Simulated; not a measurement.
**BeI: structure types compared**

Which of 2 starting structures gives the lowest energy for BeI? Each is relaxed alike.

Method: DFT PBE, scalar-relativistic, plane waves, PAW.

## 1. The starting structure

Symmetry: Pm-3m, No. 221, cubic system. Conventional cell: a = 3.719 Å, b = 3.719 Å, c = 3.719 Å, α = 90.00°, β = 90.00°, γ = 90.00°. Be (site symmetry m-3m) has 8 I at 3.22 Å as nearest neighbours. I (site symmetry m-3m) has 8 Be at 3.22 Å as nearest neighbours.

Coordinates:

```xyz
2
Lattice="3.7188 0.0000 0.0000 0.0000 3.7188 0.0000 0.0000 0.0000 3.7188" Properties=species:S:1:pos:R:3 pbc="T T T"
Be    0.0000    0.0000    0.0000
I     1.8594    1.8594    1.8594
```

This is candidate A: caesium chloride type (Pm-3m, No. 221).

## 2. Probe: one point at the start (candidate A)

input.yaml

```yaml
crystal:
  lattice:
    - [3.7187744528, 0.0, 0.0]
    - [0.0, 3.7187744528, 0.0]
    - [0.0, 0.0, 3.7187744528]
  atoms:
    - { symbol: Be, position: [0.0, 0.0, 0.0] }
    - { symbol: I, position: [0.5, 0.5, 0.5] }
basis:
  ecutwfc: 420
kpoints:
  mp_grid: { grid: [6, 6, 6] }
hamiltonian:
  xc: pbe
scf:
  occupations: { method: gaussian, width: 0.1 }
  lower_state_search: "off"
output:
  forces: true
  stress: true
  eigenvalues: true
```

On the command line:

```sh
$ dft run input.yaml --threads 1 --pin off --max-ram 2560MiB --backend cpu --events-out ev --progress --plain --runs-dir out
```

What it wrote (excerpt; [...] marks lines left out):

```text
Warning: RAYON_NUM_THREADS=1 ignored (pool sized by the plan → 1); use --threads N
[...]
Pseudopotentials: kind: paw
Pseudopotential: Be, paw, valence charge 2, recommended cutoff 420 eV (normal), Be.paw
Pseudopotential: I, paw, valence charge 17, recommended cutoff 420 eV (normal), I.paw
Functional definition: PBE
[...]
Crystal: 2 atoms, lattice volume = 51.428 Å³
Basis set: ecut = 420 eV, 1021 PW (Γ), exchange–correlation on 50×50×50 points (8 copies of the dense FFT grid, shifted against one another)
Bands: 14, of which v1, the nominal top of the filled ones, is band 10 counted from 1 (9 counted from 0)
Symmetry: 48 space group operations
Space group: Pm-3m (ITA 221), of the structure as read, at distance tolerance 3.7e-5 Å
[...]
SCF converged after 6 iterations
Free energy (F): -7603.631409 eV
[...]
E sigma→0 (E₀):  -7603.628523 eV
Entropy (-TS):   -0.005772 eV (-2.886 meV/atom)
Fermi energy:    6.854375 eV
[...]
--- Forces (eV/Å), atoms counted from 1 ---
  atom   1  Be    -0.00000000    -0.00000000    -0.00000000
  atom   2  I      0.00000000     0.00000000     0.00000000
[...]
--- Stress (GPa, compression-positive) ---
       -3.431536       0.000000       0.000000
        0.000000      -3.431536       0.000000
        0.000000       0.000000      -3.431536
  P = ⅓ Tr σ = -3.4315 GPa (-34.315 kbar)
--- Band table (eV; the first three rows and the last of 20) ---
  k-point 0: bands = ["-38.7294", "-38.7294", "-38.7209", "-38.7209", "-38.7209", "-7.1115", "4.7271", "4.7271", "4.7271", "5.2237", "11.2408", "11.2408", "12.3469", "12.3469"]
[...]
```

It took 1.1 s on 1 thread of Intel Xeon Platinum 8375C at 2.90GHz (Ice Lake), shared host; peak memory 0.34 GiB.

The probe gives pressure -3.4 GPa, largest force 0.00 eV/Å, gap on this mesh none (metal). The gap decides the next run's mesh: 16×16×16 points.

## 3. The relaxation (candidate A)

Changes to input.yaml since step 2:

```diff
@@ -11,3 +11,3 @@
 kpoints:
-  mp_grid: { grid: [6, 6, 6] }
+  mp_grid: { grid: [16, 16, 16] }
 hamiltonian:
@@ -16,3 +16,2 @@
   occupations: { method: gaussian, width: 0.1 }
-  lower_state_search: "off"
 output:
@@ -21 +20,6 @@
   eigenvalues: true
+relax:
+  adjacent_minimum: "off"
+  f_tol: 0.01
+  max_steps: 80
+  cell: { stress_tol: 0.05 }
```

On the command line:

```sh
$ dft run input.yaml --threads 1 --pin off --max-ram 2560MiB --backend cpu --events-out ev --progress --plain --runs-dir out
```

What it wrote:

```text
Warning: RAYON_NUM_THREADS=1 ignored (pool sized by the plan → 1); use --threads N
Engine: dft, x86_64-unknown-linux-gnu
Pseudopotentials: kind: paw
Pseudopotential: Be, paw, valence charge 2, recommended cutoff 420 eV (normal), Be.paw
Pseudopotential: I, paw, valence charge 17, recommended cutoff 420 eV (normal), I.paw
Functional definition: PBE
  parameter kappa = 0.804
  parameter beta = 0.06672455060314922
  exchange = pbe_x(kappa = kappa, mu = beta*pi^2/3)
  correlation = pbe_c(beta = beta)
Crystal: 2 atoms, lattice volume = 51.428 Å³
Basis set: ecut = 420 eV, 1021 PW (Γ), exchange–correlation on 50×50×50 points (8 copies of the dense FFT grid, shifted against one another)
Bands: 14, of which v1, the nominal top of the filled ones, is band 10 counted from 1 (9 counted from 0)
Symmetry: 48 space group operations
Space group: Pm-3m (ITA 221), of the structure as read, at distance tolerance 3.7e-5 Å
k-points: 165 of 4096
Non-local potential: Be, projectors of the file, l = 0: 2, l = 1: 2, l = 2: 1
Non-local potential: I, projectors of the file, l = 0: 2, l = 1: 2, l = 2: 2, l = 3: 2
PAW form: soft (Blöchl's): semilocal exchange-correlation on the pseudo side does not see the compensation charge
PAW one-centre angular grid: Be, 110 points (default); XC on 64 Gauss nodes
PAW one-centre angular grid: I, 590 points (default); XC on 64 Gauss nodes
Initial density: superposition of atomic densities (neutral atoms: chi_scale 0, normalization atom), corrected by the library's trained network
Initial wavefunctions: pseudopotential atomic-orbital guess
Functional: x = pbe(κ = 0.804, μ = 0.2195149727645171), c = pbe(β = 0.06672455060314922)
SCF iter   1: F=—  HF=-7603.640887 eV  |F-HF|=—  |Δ(HF+E_count)|=         —  Δρ=3.96e-3  dr2=2.33e-2  ethr=1.77e-3  ⟨swp⟩=6.1  Hψ=14028  notcnv=0
preconditioner: auto → none  [metal: Δε(μ)=0.016 eV  Ē_g=9.273 eV  σ=0.100 eV  W_gap=0.09  n_scr=6 (ndim 8)  ℏωp=15.5 eV  f_vac=0.000  D(μ)=0.62/eV (n_scr^D=0)  sad-step TF]
SCF iter   2: F=—  HF=-7603.634684 eV  |F-HF|=—  |Δ(HF+E_count)|=   6.20e-3  Δρ=2.58e-3  dr2=1.02e-2  ethr=1.22e-4  ⟨swp⟩=1.2  Hψ=3684  notcnv=0
SCF iter   3: F=—  HF=-7603.632046 eV  |F-HF|=—  |Δ(HF+E_count)|=   2.64e-3  Δρ=9.77e-4  dr2=1.12e-3  ethr=5.37e-5  ⟨swp⟩=2.1  Hψ=3346  notcnv=0
SCF iter   4: F=—  HF=-7603.631617 eV  |F-HF|=—  |Δ(HF+E_count)|=   4.29e-4  Δρ=2.38e-4  dr2=4.49e-5  ethr=5.89e-6  ⟨swp⟩=2.9  Hψ=3901  notcnv=0
SCF iter   5: F=—  HF=-7603.631780 eV  |F-HF|=—  |Δ(HF+E_count)|=   1.62e-4  Δρ=1.98e-5  dr2=2.03e-7  ethr=2.36e-7  ⟨swp⟩=2.0  Hψ=3014  notcnv=0  defer=2
SCF iter   6: F=—  HF=-7603.631780 eV  |F-HF|=—  |Δ(HF+E_count)|=   8.26e-8  Δρ=1.07e-5  dr2=1.19e-7  ethr=5.26e-10  ⟨swp⟩=6.8  Hψ=10726  notcnv=0
SCF iter   7: F=-7603.631780 eV  HF=-7603.631780 eV  |F-HF|=1.57e-9  |Δ(HF+E_count)|=   4.32e-8  Δρ=1.02e-6  dr2=1.16e-9  ethr=5.26e-10  ⟨swp⟩=4.2  Hψ=7005  notcnv=0
SCF 1 converged in 7 iterations: F = -7603.631780 eV  dr2 = 1.16e-9
relax step   1: F+E_penalty+E_count = -7603.63177969 eV  Δ(F+E_penalty+E_count) = +0.000e0 eV  max|allowed force component| = 6.804e-30 eV/Å  Δτ_max = 0.0000 Å  P = -3.523 GPa  Ω = 51.428 Å³  (7 SCF iters, dr2 threshold 1.00e-7 eV, accepted)
Crystal: 2 atoms, lattice volume = 44.999 Å³
Basis set: ecut = 420 eV, 895 PW (Γ), exchange–correlation on 50×50×50 points (8 copies of the dense FFT grid, shifted against one another)
Initial density: handed on by an earlier stage of this run
Initial wavefunctions: those handed on with the density
iter 1 solved again at ethr=7.46e-5 eV; its pass at ethr=3.10e-3 eV (dr2=1.42e-2 eV) is discarded
SCF iter   1: F=—  HF=-7603.728693 eV  |F-HF|=—  |Δ(HF+E_count)|=         —  Δρ=3.87e-3  dr2=1.39e-2  ethr=7.46e-5  ⟨swp⟩=1.7  Hψ=17606  notcnv=0
preconditioner: auto → none  [metal: Δε(μ)=0.011 eV  Ē_g=9.908 eV  σ=0.100 eV  W_gap=0.06  n_scr=6 (ndim 8)  ℏωp=16.6 eV  f_vac=0.000  D(μ)=0.56/eV (n_scr^D=0)]
SCF iter   2: F=—  HF=-7603.724160 eV  |F-HF|=—  |Δ(HF+E_count)|=   4.53e-3  Δρ=1.13e-3  dr2=5.88e-4  ethr=7.33e-5  ⟨swp⟩=2.1  Hψ=3399  notcnv=0
SCF iter   3: F=—  HF=-7603.724025 eV  |F-HF|=—  |Δ(HF+E_count)|=   1.36e-4  Δρ=4.43e-4  dr2=7.62e-5  ethr=3.10e-6  ⟨swp⟩=2.9  Hψ=3971  notcnv=0
SCF iter   4: F=—  HF=-7603.724029 eV  |F-HF|=—  |Δ(HF+E_count)|=   3.90e-6  Δρ=1.75e-4  dr2=1.13e-5  ethr=4.01e-7  ⟨swp⟩=1.5  Hψ=2397  notcnv=0
SCF iter   5: F=—  HF=-7603.724030 eV  |F-HF|=—  |Δ(HF+E_count)|=   1.37e-6  Δρ=2.81e-5  dr2=2.81e-7  ethr=5.95e-8  ⟨swp⟩=2.5  Hψ=3915  notcnv=0
SCF iter   6: F=-7603.724030 eV  HF=-7603.724030 eV  |F-HF|=3.02e-10  |Δ(HF+E_count)|=   7.32e-8  Δρ=2.54e-6  dr2=2.36e-9  ethr=1.05e-9  ⟨swp⟩=6.1  Hψ=10713  notcnv=0
SCF 2 converged in 6 iterations: F = -7603.724030 eV  dr2 = 2.36e-9
relax step   2: F+E_penalty+E_count = -7603.72403009 eV  Δ(F+E_penalty+E_count) = -9.225e-2 eV  max|allowed force component| = 2.720e-30 eV/Å  Δτ_max = 0.0000 Å  P = -0.646 GPa  Ω = 44.999 Å³  energy of the carried Pulay correction = +7.390e-4 eV  (6 SCF iters, dr2 threshold 2.00e-7 eV, accepted)
Crystal: 2 atoms, lattice volume = 43.771 Å³
Basis set: ecut = 420 eV, 847 PW (Γ), exchange–correlation on 50×50×50 points (8 copies of the dense FFT grid, shifted against one another)
iter 1 solved again at ethr=3.65e-6 eV; its pass at ethr=3.10e-3 eV (dr2=6.94e-4 eV) is discarded
SCF iter   1: F=—  HF=-7603.726124 eV  |F-HF|=—  |Δ(HF+E_count)|=         —  Δρ=8.85e-4  dr2=6.93e-4  ethr=3.65e-6  ⟨swp⟩=1.8  Hψ=17975  notcnv=0
preconditioner: auto → none  [metal: Δε(μ)=0.027 eV  Ē_g=10.089 eV  σ=0.100 eV  W_gap=0.15  n_scr=6 (ndim 8)  ℏωp=16.8 eV  f_vac=0.000  D(μ)=0.52/eV (n_scr^D=0)]
SCF iter   2: F=—  HF=-7603.725895 eV  |F-HF|=—  |Δ(HF+E_count)|=   2.30e-4  Δρ=2.61e-4  dr2=2.96e-5  ethr=3.65e-6  ⟨swp⟩=2.0  Hψ=2700  notcnv=0
SCF iter   3: F=—  HF=-7603.725853 eV  |F-HF|=—  |Δ(HF+E_count)|=   4.12e-5  Δρ=1.01e-4  dr2=3.95e-6  ethr=1.56e-7  ⟨swp⟩=2.9  Hψ=4044  notcnv=0
SCF iter   4: F=—  HF=-7603.725854 eV  |F-HF|=—  |Δ(HF+E_count)|=   4.63e-7  Δρ=4.86e-5  dr2=8.79e-7  ethr=2.08e-8  ⟨swp⟩=1.1  Hψ=2324  notcnv=0
SCF iter   5: F=-7603.725854 eV  HF=-7603.725854 eV  |F-HF|=2.93e-9  |Δ(HF+E_count)|=   2.39e-8  Δρ=1.02e-5  dr2=3.79e-8  ethr=1.05e-9  ⟨swp⟩=6.4  Hψ=10830  notcnv=0
SCF 3 converged in 5 iterations: F = -7603.725854 eV  dr2 = 3.79e-8
relax step   3: F+E_penalty+E_count = -7603.72585371 eV  Δ(F+E_penalty+E_count) = -1.824e-3 eV  max|allowed force component| = 1.939e-30 eV/Å  Δτ_max = 0.0000 Å  P = +0.240 GPa  Ω = 43.771 Å³  energy of the carried Pulay correction = +8.915e-4 eV  (5 SCF iters, dr2 threshold 2.00e-7 eV, accepted)
Crystal: 2 atoms, lattice volume = 44.097 Å³
iter 1 solved again at ethr=2.72e-7 eV; its pass at ethr=3.10e-3 eV (dr2=5.18e-5 eV) is discarded
SCF iter   1: F=—  HF=-7603.726086 eV  |F-HF|=—  |Δ(HF+E_count)|=         —  Δρ=2.32e-4  dr2=4.98e-5  ethr=2.72e-7  ⟨swp⟩=2.0  Hψ=16643  notcnv=0
preconditioner: auto → none  [metal: Δε(μ)=0.027 eV  Ē_g=10.070 eV  σ=0.100 eV  W_gap=0.15  n_scr=6 (ndim 8)  ℏωp=16.8 eV  f_vac=0.000  D(μ)=0.54/eV (n_scr^D=0)]
SCF iter   2: F=—  HF=-7603.726042 eV  |F-HF|=—  |Δ(HF+E_count)|=   4.40e-5  Δρ=6.73e-5  dr2=2.10e-6  ethr=2.62e-7  ⟨swp⟩=2.0  Hψ=2704  notcnv=0
SCF iter   3: F=—  HF=-7603.726041 eV  |F-HF|=—  |Δ(HF+E_count)|=   5.79e-7  Δρ=2.55e-5  dr2=2.68e-7  ethr=7.56e-10  ⟨swp⟩=7.1  Hψ=11714  notcnv=0
SCF iter   4: F=-7603.726041 eV  HF=-7603.726041 eV  |F-HF|=9.80e-9  |Δ(HF+E_count)|=   1.63e-8  Δρ=1.19e-5  dr2=5.48e-8  ethr=7.56e-10  ⟨swp⟩=4.0  Hψ=6817  notcnv=0
SCF 4 converged in 4 iterations: F = -7603.726041 eV  dr2 = 5.48e-8
relax step   4: F+E_penalty+E_count = -7603.72604107 eV  Δ(F+E_penalty+E_count) = -1.874e-4 eV  max|allowed force component| = 3.673e-30 eV/Å  Δτ_max = 0.0000 Å  P = -0.013 GPa  Ω = 44.097 Å³  energy of the carried Pulay correction = +8.506e-4 eV  (4 SCF iters, dr2 threshold 1.44e-7 eV, accepted)
Basis set: ecut = 420 eV, 847 PW (Γ), exchange–correlation on 48×48×48 points (8 copies of the dense FFT grid, shifted against one another)
Initial wavefunctions: pseudopotential atomic-orbital guess (no wavefunctions were taken with the density)
iter 1 solved again at ethr=1.42e-6 eV; its pass at ethr=3.10e-3 eV (dr2=2.71e-4 eV) is discarded
SCF iter   1: F=—  HF=-7603.725149 eV  |F-HF|=—  |Δ(HF+E_count)|=         —  Δρ=1.00e-4  dr2=6.51e-7  ethr=1.42e-6  ⟨swp⟩=2.2  Hψ=19181  notcnv=0
eigensolver tolerance schedule: the retry pair's looser diagonalisation over-reported the residual by 414.81 of it (diagonalisation noise at 0.24 of the residual, at the tolerance the schedule requests for it); recorded, not acted on — ethr = c·dr2/N_el stays at c = 1.0e-1
preconditioner: auto → none  [metal: Δε(μ)=0.027 eV  Ē_g=10.066 eV  σ=0.100 eV  W_gap=0.15  n_scr=6 (ndim 8)  ℏωp=16.8 eV  f_vac=0.000  D(μ)=0.54/eV (n_scr^D=0)]
SCF iter   2: F=—  HF=-7603.725243 eV  |F-HF|=—  |Δ(HF+E_count)|=   9.48e-5  Δρ=4.75e-5  dr2=1.56e-7  ethr=3.43e-9  ⟨swp⟩=2.0  Hψ=3902  notcnv=0
SCF iter   3: F=—  HF=-7603.725244 eV  |F-HF|=—  |Δ(HF+E_count)|=   3.61e-7  Δρ=6.95e-6  dr2=6.68e-9  ethr=8.19e-10  ⟨swp⟩=2.0  Hψ=3069  notcnv=0
SCF iter   4: F=—  HF=-7603.725244 eV  |F-HF|=—  |Δ(HF+E_count)|=   8.24e-9  Δρ=1.56e-6  dr2=9.48e-10  ethr=3.51e-11  ⟨swp⟩=2.0  Hψ=3833  notcnv=0
SCF iter   5: F=—  HF=-7603.725244 eV  |F-HF|=—  |Δ(HF+E_count)|=  1.88e-10  Δρ=5.04e-7  dr2=6.48e-11  ethr=4.99e-12  ⟨swp⟩=2.2  Hψ=2917  notcnv=0
SCF iter   6: F=-7603.725244 eV  HF=-7603.725244 eV  |F-HF|=9.09e-13  |Δ(HF+E_count)|=  3.37e-11  Δρ=9.57e-8  dr2=2.40e-12  ethr=1.00e-12  ⟨swp⟩=7.0  Hψ=10334  notcnv=0
SCF 5 converged in 6 iterations: F = -7603.725244 eV  dr2 = 2.40e-12
relax step   5: F+E_penalty+E_count = -7603.72524380 eV  Δ(F+E_penalty+E_count) = +7.973e-4 eV  max|allowed force component| = 8.369e-30 eV/Å  Δτ_max = 0.0000 Å  P = -0.018 GPa  Ω = 44.097 Å³  stress off target by 1.83e-2 GPa  SCF on the basis re-selected at this cell (its energy is not comparable with the rows above)  (6 SCF iters)
basis re-selected at this cell: Δ(F+E_penalty+E_count) = +7.973e-4 eV, ΔP = -0.006 GPa vs the last step (what re-selecting the basis moved, of the pressure what is left beyond the Pulay correction that the steps carried, after the strain that the cell walked since its last selection, with what the two solves' SCF thresholds leave and, on support functions, any second-order correction that the steps lacked; it is no measure of the basis error at this ecutwfc). The dense FFT grid was sized anew with the basis: this SCF ran on 24×24×24 points, the steps before it on 25×25×25, so part of this shift can come from that change (see relax.cell in the input reference). This SCF's stress stands 1.83e-2 GPa from its target on what of the cell is left free (relax.cell.stress_tol is 5.00e-2 GPa) and its largest allowed force component is 8.37e-30 eV/Å (relax.f_tol is 1.00e-2 eV/Å): within both
SCF converged after 6 iterations
Free energy (F): -7603.725244 eV
Harris-Foulkes:  -7603.725244 eV  (|F-HF|=9.09e-13)
Internal energy: -7603.722564 eV  (E = F + TS)
E sigma→0 (E₀):  -7603.723904 eV
Entropy (-TS):   -0.002680 eV (-1.340 meV/atom)
Fermi energy:    9.018117 eV
--- Per-component energies (eV) ---
  E_band       = -342.825186
  E_kinetic    = 203.488849
  E_local      = -1893.240977  (includes V_loc(G=0)·N_el)
  E_nonlocal   = -86.498176
  E_hartree    = 997.941130
  E_xc         = -145.660979
  E_vxc        = -146.726566  (∫ρ·V_xc dr)
  E_paw        = -4874.448508  (= ΣΔE_a)
  E_vpaw       = -415.730510  (= ΣTr[D̂ρ^β])
  E_aug_tail   = -0.000020  (compensation charges beyond the density's cutoff)
  E_ewald      = -1805.303884
  E_smearing   = -0.002680  (= −TS)
  E_closure    = 0.000000  (closes the sum)
  Σ components = -7603.725244   (vs F -7603.725244, Δ=0.00e0)
--- Forces (eV/Å), atoms counted from 1 ---
  atom   1  Be    -0.00000000    -0.00000000    -0.00000000
  atom   2  I     -0.00000000    -0.00000000    -0.00000000
  max |Σ_I F_I| component: 1.69e-29 eV/Å
--- Stress (GPa, compression-positive) ---
       -0.018276      -0.000000       0.000000
        0.000000      -0.018276       0.000000
       -0.000000       0.000000      -0.018276
  P = ⅓ Tr σ = -0.0183 GPa (-0.183 kbar)
--- Band table (eV; the first three rows and the last of 165) ---
  k-point 0: bands = ["-37.0737", "-37.0737", "-37.0589", "-37.0589", "-37.0589", "-5.9956", "6.4890", "6.4890", "6.4890", "7.6006", "12.8599", "12.8599", "15.0937", "15.0937"]
  k-point 1: bands = ["-37.0737", "-37.0734", "-37.0590", "-37.0590", "-37.0589", "-5.9679", "5.9997", "6.5220", "6.5220", "7.9435", "12.9016", "13.1139", "14.9865", "14.9865"]
  k-point 2: bands = ["-37.0737", "-37.0725", "-37.0592", "-37.0592", "-37.0589", "-5.8868", "5.1380", "6.6190", "6.6190", "8.4200", "13.0262", "13.7383", "14.6812", "14.6812"]
  k-point 164: bands = ["-37.0626", "-37.0626", "-37.0626", "-37.0612", "-37.0612", "-3.4837", "4.4217", "4.4217", "4.4217", "8.4721", "8.4721", "8.4721", "9.2147", "23.9554"]
--- Relaxed structure (4 steps of the walk, 4 accepted, 1 SCFs on fresh bases) ---
  F+E_penalty+E_count = -7603.72524380 eV   max|allowed force component| = 8.369e-30 eV/Å   (the final SCF, on the basis selected at the relaxed cell)
  cell:  # Å, volume = 44.0970 Å³
    - [3.532941817012591, 3.4506244836937964e-34, -1.2839532962581572e-34]
    - [8.827178911774825e-35, 3.532941817012591, 0.0]
    - [-1.2839532962581572e-34, 0.0, 3.532941817012591]
  atoms:
    - { symbol: Be, position: [-1.3810499265869256e-34, -6.473671530871123e-36, -8.631562041172946e-36] }
    - { symbol: I, position: [0.5, 0.5, 0.5] }
```

Wall time 36 s (1 thread of Intel Xeon Platinum 8375C at 2.90GHz (Ice Lake), shared host); peak memory 0.46 GiB.

Relaxation path:

```csv
step,E - E(step 1) (eV/cell),largest force component (eV/Å),pressure (GPa),volume (Å³)
1,0.0000,0.0000,-3.52,51.43
2,-0.0923,0.0000,-0.65,45.00
3,-0.0941,0.0000,0.24,43.77
4,-0.0943,0.0000,-0.01,44.10
5,-0.0935,0.0000,-0.02,44.10
```

Step 1 is the start. Step 5 repeats the geometry before it on a plane-wave basis chosen anew for that cell, so its energy need not be comparable with the rows above.

|  | before | after | change |
| --- | --- | --- | --- |
| a (Å) | 3.719 | 3.533 | -5.0 % |
| b (Å) | 3.719 | 3.533 | -5.0 % |
| c (Å) | 3.719 | 3.533 | -5.0 % |
| volume (Å³/atom) | 25.71 | 22.05 | -14.3 % |
| shortest distance (Å) | 3.221 | 3.060 | -5.0 % |
| space group (0.01 Å) | Pm-3m | Pm-3m | same |

Forces and stress were held to the start's 48 operations: a distortion of lower symmetry was not tested.

## 4. Changing settings: ecutwfc 450 eV, eigensolver.kind davidson

input.yaml

```yaml
crystal:
  lattice:
    - [3.532941817, 0.0, 0.0]
    - [0.0, 3.532941817, 0.0]
    - [0.0, 0.0, 3.532941817]
  atoms:
    - { symbol: Be, position: [0.0, 0.0, 0.0] }
    - { symbol: I, position: [0.5, 0.5, 0.5] }
basis:
  ecutwfc: "450 eV"
kpoints:
  mp_grid: { grid: [16, 16, 16] }
hamiltonian:
  xc: pbe
scf:
  occupations: { method: gaussian, width: 0.1 }
  eigensolver: { kind: davidson }
output:
  forces: true
  eigenvalues: true
  stress: true
```

On the command line:

```sh
$ dft run input.yaml --threads 1 --pin off --max-ram 2560MiB --backend cpu --events-out ev --progress --plain --runs-dir out
```

What it wrote (excerpt; [...] marks lines left out):

```text
Warning: RAYON_NUM_THREADS=1 ignored (pool sized by the plan → 1); use --threads N
[...]
Pseudopotentials: kind: paw
Pseudopotential: Be, paw, valence charge 2, recommended cutoff 420 eV (normal), Be.paw
Pseudopotential: I, paw, valence charge 17, recommended cutoff 420 eV (normal), I.paw
Functional definition: PBE
[...]
Crystal: 2 atoms, lattice volume = 44.097 Å³
[...]
  atom   2  I      0.00000000     0.00000000     0.00000000
[...]
--- Stress (GPa, compression-positive) ---
       -0.019959       0.000000       0.000000
        0.000000      -0.019959       0.000000
        0.000000       0.000000      -0.019959
  P = ⅓ Tr σ = -0.0200 GPa (-0.200 kbar)
--- Band table (eV; the first three rows and the last of 165) ---
  k-point 0: bands = ["-37.0749", "-37.0749", "-37.0602", "-37.0602", "-37.0602", "-5.9957", "6.4890", "6.4890", "6.4890", "7.6006", "12.8598", "12.8598", "15.0934", "15.0934"]
[...]
```

It took 8.3 s on 1 thread of Intel Xeon Platinum 8375C at 2.90GHz (Ice Lake), shared host; peak memory 0.4 GiB.

```tsv
run	ending	energy change	pressure (GPa)	gap (eV)	force (eV/Å)	cycles	time
step 3	converged	0	0.0	0.00	0.00	-	36 s
variant	converged	-0.3 meV/atom	0.0	0.00	0.00	6	8.3 s
```

Changing the cutoff and solver hardly moves the energy: -0.3 meV/atom.

## 5. Relaxation repeated from the new cell (candidate A)

Changes to input.yaml since step 3:

```diff
@@ -2,5 +2,5 @@
   lattice:
-    - [3.7187744528, 0.0, 0.0]
-    - [0.0, 3.7187744528, 0.0]
-    - [0.0, 0.0, 3.7187744528]
+    - [3.532941817, 0.0, 0.0]
+    - [0.0, 3.532941817, 0.0]
+    - [0.0, 0.0, 3.532941817]
   atoms:
```

On the command line:

```sh
$ dft run input.yaml --threads 1 --pin off --max-ram 2560MiB --backend cpu --events-out ev --progress --plain --runs-dir out
```

What it wrote (excerpt; [...] marks lines left out):

```text
Warning: RAYON_NUM_THREADS=1 ignored (pool sized by the plan → 1); use --threads N
[...]
Pseudopotentials: kind: paw
Pseudopotential: Be, paw, valence charge 2, recommended cutoff 420 eV (normal), Be.paw
Pseudopotential: I, paw, valence charge 17, recommended cutoff 420 eV (normal), I.paw
Functional definition: PBE
[...]
Crystal: 2 atoms, lattice volume = 44.097 Å³
[...]
--- Relaxed structure (1 steps of the walk, 1 accepted, 1 SCFs on fresh bases) ---
  F+E_penalty+E_count = -7603.72524380 eV   max|allowed force component| = 1.644e-29 eV/Å   (the final SCF, on the basis selected at the relaxed cell)
  cell:  # Å, volume = 44.0970 Å³
    - [3.532941817, 0.0, 0.0]
    - [0.0, 3.532941817, 0.0]
    - [0.0, 0.0, 3.532941817]
  atoms:
    - { symbol: Be, position: [0.0, 0.0, 0.0] }
    - { symbol: I, position: [0.5, 0.5, 0.5] }
```

Wall time 13 s (1 thread of Intel Xeon Platinum 8375C at 2.90GHz (Ice Lake), shared host); peak memory 0.45 GiB.

Step by step:

```csv
step,energy from step 1 (eV/cell),largest force component (eV/Å),pressure (GPa),volume (Å³)
1,0.0000,0.0000,-0.02,44.10
2,0.0000,0.0000,-0.02,44.10
```

Step 1 is the start. Step 2 repeats the geometry before it on a plane-wave basis chosen anew for that cell, so its energy need not be comparable with the rows above.

|  | before | after | change |
| --- | --- | --- | --- |
| a (Å) | 3.533 | 3.533 | 0.0 % |
| b (Å) | 3.533 | 3.533 | 0.0 % |
| c (Å) | 3.533 | 3.533 | 0.0 % |
| volume (Å³/atom) | 22.05 | 22.05 | 0.0 % |
| shortest distance (Å) | 3.060 | 3.060 | 0.0 % |
| space group (0.01 Å) | Pm-3m | Pm-3m | same |

Forces and stress were held to the start's 48 operations: a distortion of lower symmetry was not tested.

(Continued in part 2 of 3.)
